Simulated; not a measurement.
# LuP: a single-point run

The task is a single-point run on LuP. The structure is shown as the input types it.

Computed with an electronic-structure code (density functional or hybrid calculation with the settings of its input, plane waves (as first typed), unless a step's input says otherwise).

4 further runs of the same task are left out: 1 for a known fault of the program, 3 that didn't finish.

### 1 The starting structure

Symmetry: Fm-3m, No. 225, cubic system. The conventional cell has a = 5.520 Å, b = 5.520 Å, c = 5.520 Å, α = 90.00°, β = 90.00°, γ = 90.00°. Around Lu (site symmetry m-3m) lie 6 P at 2.76 Å. Around P (site symmetry m-3m) lie 6 Lu at 2.76 Å.

As a file:

```xyz
2
Lattice="0.0000 2.7600 2.7600 2.7600 0.0000 2.7600 2.7600 2.7600 0.0000" Properties=species:S:1:pos:R:3 pbc="T T T"
Lu    0.0000    0.0000    0.0000
P     2.7600    2.7600    2.7600
```

### 2 Input and run

input.yaml

```yaml
crystal:
  lattice:
    - [0.0, 2.7599572933, 2.7599572933]
    - [2.7599572933, 0.0, 2.7599572933]
    - [2.7599572933, 2.7599572933, 0.0]
  atoms:
    - { symbol: Lu, position: [0.0, 0.0, 0.0] }
    - { symbol: P, position: [0.5, 0.5, 0.5] }
kpoints:
  mp_grid: { grid: [6, 6, 6] }
hamiltonian:
  xc: pbe
scf:
  occupations: { method: fermi_dirac, width: 0.02 }
  n_extra_bands: 4
  max_iter: 87
output:
  forces: true
  stress: true
  eigenvalues: true
basis:
  ecutwfc: 120
```

Started as:

```
$ dft run input.yaml --threads 4 --pin off --max-ram 3686MiB --backend cpu --events-out ev --progress --plain --runs-dir out
```

The program printed, shortened:

```text
Warning: basis.ecutwfc = 120 eV is below the records' recommended 420 eV, and the density's cutoff is lower with it unless basis.ecutrho_ratio is high enough to keep the records' density cutoff: compare with a run at a higher cutoff
Warning: RAYON_NUM_THREADS=4 ignored (pool sized by the plan → 4); use --threads N
scf.n_extra_bands = 4 over 15 filled bands (N_el = 30.0): the run solves 19 bands
[...]
Pseudopotentials: kind: paw
Pseudopotential: Lu, paw, valence charge 25, recommended cutoff 420 eV (normal), Lu.paw
Pseudopotential: P, paw, valence charge 5, recommended cutoff 420 eV (normal), P.paw
Functional definition: PBE
[...]
Crystal: 2 atoms, lattice volume = 42.047 Å³
Basis set: ecut = 120 eV, 137 PW (Γ), exchange–correlation on 30×30×30 points (8 copies of the dense FFT grid, shifted against one another)
Bands: 19, of which v1, the nominal top of the filled ones, is band 15 counted from 1 (14 counted from 0)
Symmetry: 48 space group operations
Space group: Fm-3m (ITA 225), of the structure as read, at distance tolerance 3.5e-5 Å
k-points: 16 of 216
[...]
SCF iter   1: F=—  HF=-15414.478284 eV  |F-HF|=—  |Δ(HF+E_count)|=         —  Δρ=5.15e-1  dr2=7.52e1  ethr=1.77e-3  ⟨swp⟩=4.8  Hψ=1267  notcnv=0
[...]
SCF iter  10: F=-15357.106509 eV  HF=-15357.106509 eV  |F-HF|=9.11e-9  |Δ(HF+E_count)|=   1.13e-7  Δρ=1.06e-5  dr2=3.78e-8  ethr=3.33e-10  ⟨swp⟩=5.5  Hψ=1282  notcnv=0
[...]
SCF converged after 10 iterations
Free energy (F): -15357.106509 eV
[...]
E sigma→0 (E₀):  -15357.105739 eV
Entropy (-TS):   -0.001540 eV (-0.770 meV/atom)
Fermi energy:    12.126253 eV
[...]
--- Forces (eV/Å), atoms counted from 1 ---
  atom   1  Lu    -0.00000000     0.00000000    -0.00000000
  atom   2  P      0.00000000    -0.00000000    -0.00000000
[...]
--- Stress (GPa, compression-positive) ---
      -17.487976      -0.000000       0.000000
        0.000000     -17.487976       0.000000
       -0.000000       0.000000     -17.487976
  P = ⅓ Tr σ = -17.4880 GPa (-174.880 kbar)
--- Band table (eV; the first three rows and the last of 16) ---
  k-point 0: bands = ["-58.6198", "-26.1126", "-25.6582", "-25.6582", "-25.6582", "-24.7309", "-24.7309", "-24.7309", "-22.5136", "-22.5136", "-22.5136", "1.9454", "13.0363", "13.0363", "13.0363", "13.0958", "13.0958", "13.0958", "13.4256"]
[...]
```

Run time: 0.24 s. Hardware: 4 threads of Arm Neoverse V2, shared host; peak memory 0.26 GiB.

### 3 Checking the result

This run ends as converged, with warnings (cutoff below recommended). It gives a pressure of -17 GPa, which is large.

Look at the input: basis.ecutwfc is 120. With so few plane waves the basis is incomplete by a wide margin. The potentials' recommended cutoff is 420 eV.

The test: delete basis.ecutwfc (the default then holds).

### 4 A check with that setting changed

Other changes include scf.max_iter.

Changes to input.yaml since step 2:

```diff
@@ -15,3 +15,2 @@
   n_extra_bands: 4
-  max_iter: 87
 output:
@@ -20,3 +19 @@
   eigenvalues: true
-basis:
-  ecutwfc: 120
```

Started as:

```
$ dft run input.yaml --threads 4 --pin off --max-ram 3686MiB --backend cpu --events-out ev --progress --plain --runs-dir out
```

The main lines of its log:

```text
[...]
Basis set: ecut = 420 eV, 869 PW (Γ), exchange–correlation on 54×54×54 points (8 copies of the dense FFT grid, shifted against one another)
[...]
k-points: 16 of 216
[...]
SCF iter   1: F=—  HF=-15491.253355 eV  |F-HF|=—  |Δ(HF+E_count)|=         —  Δρ=1.32e-3  dr2=1.17e-3  ethr=1.77e-3  ⟨swp⟩=5.8  Hψ=1771  notcnv=0
preconditioner: auto → none  [insulator: Δε(μ)=0.181 eV  Ē_g=12.969 eV  σ=0.020 eV  W_gap=0.98  n_scr=14 (ndim 8)  ℏωp=30.3 eV  f_vac=0.000  D(μ)=0.08/eV (n_scr^D=0)  ε∞_Penn≈6.5]
SCF iter   2: F=—  HF=-15491.251643 eV  |F-HF|=—  |Δ(HF+E_count)|=   1.71e-3  Δρ=6.01e-4  dr2=1.10e-4  ethr=3.91e-6  ⟨swp⟩=3.1  Hψ=1015  notcnv=0  defer=1
[...]
SCF iter   5: F=—  HF=-15491.251638 eV  |F-HF|=—  |Δ(HF+E_count)|=   1.88e-6  Δρ=5.25e-5  dr2=6.51e-7  ethr=2.24e-8  ⟨swp⟩=2.1  Hψ=483  notcnv=0  defer=1
SCF iter   6: F=-15491.251638 eV  HF=-15491.251638 eV  |F-HF|=3.30e-8  |Δ(HF+E_count)|=   4.13e-7  Δρ=1.22e-5  dr2=3.19e-8  ethr=3.33e-10  ⟨swp⟩=8.9  Hψ=1982  notcnv=0
[...]
SCF converged after 6 iterations
Free energy (F): -15491.251638 eV
[...]
E sigma→0 (E₀):  -15491.251509 eV
[...]
Fermi energy:    12.352684 eV
[...]
  P = ⅓ Tr σ = 0.5616 GPa (5.616 kbar)
[...]
```

Wall time 0.38 s (4 threads of Arm Neoverse V2, shared host); peak memory 0.31 GiB.

| run | ending | energy change | pressure (GPa) | gap (eV) | force (eV/Å) | cycles | time |
| --- | --- | --- | --- | --- | --- | --- | --- |
| first try | converged | +67.07 eV/atom | -17.5 | 0.00 | 0.00 | 10 | 0.24 s |
| second try | converged | 0 | 0.6 | 0.00 | 0.00 | 6 | 0.38 s |

### 5 What came out

| quantity | value |
| --- | --- |
| first try | converged, 10 SCF cycles |
| fault in the input | cutoff far too low |
| second try | converged, 6 SCF cycles |
| energy (zero set by the potentials) | -15491.2516 eV |
| pressure | 0.56 GPa |
| gap on the mesh | none (metal on this mesh) |
| largest force | 0.000 eV/Å |

What this shows: Both runs converge, but the first lies +67.07 eV/atom from the second; on mending, the pressure goes from -17.5 to 0.6 GPa. The second, on usual settings, is the one to trust of the two, though its own convergence isn't tested here.
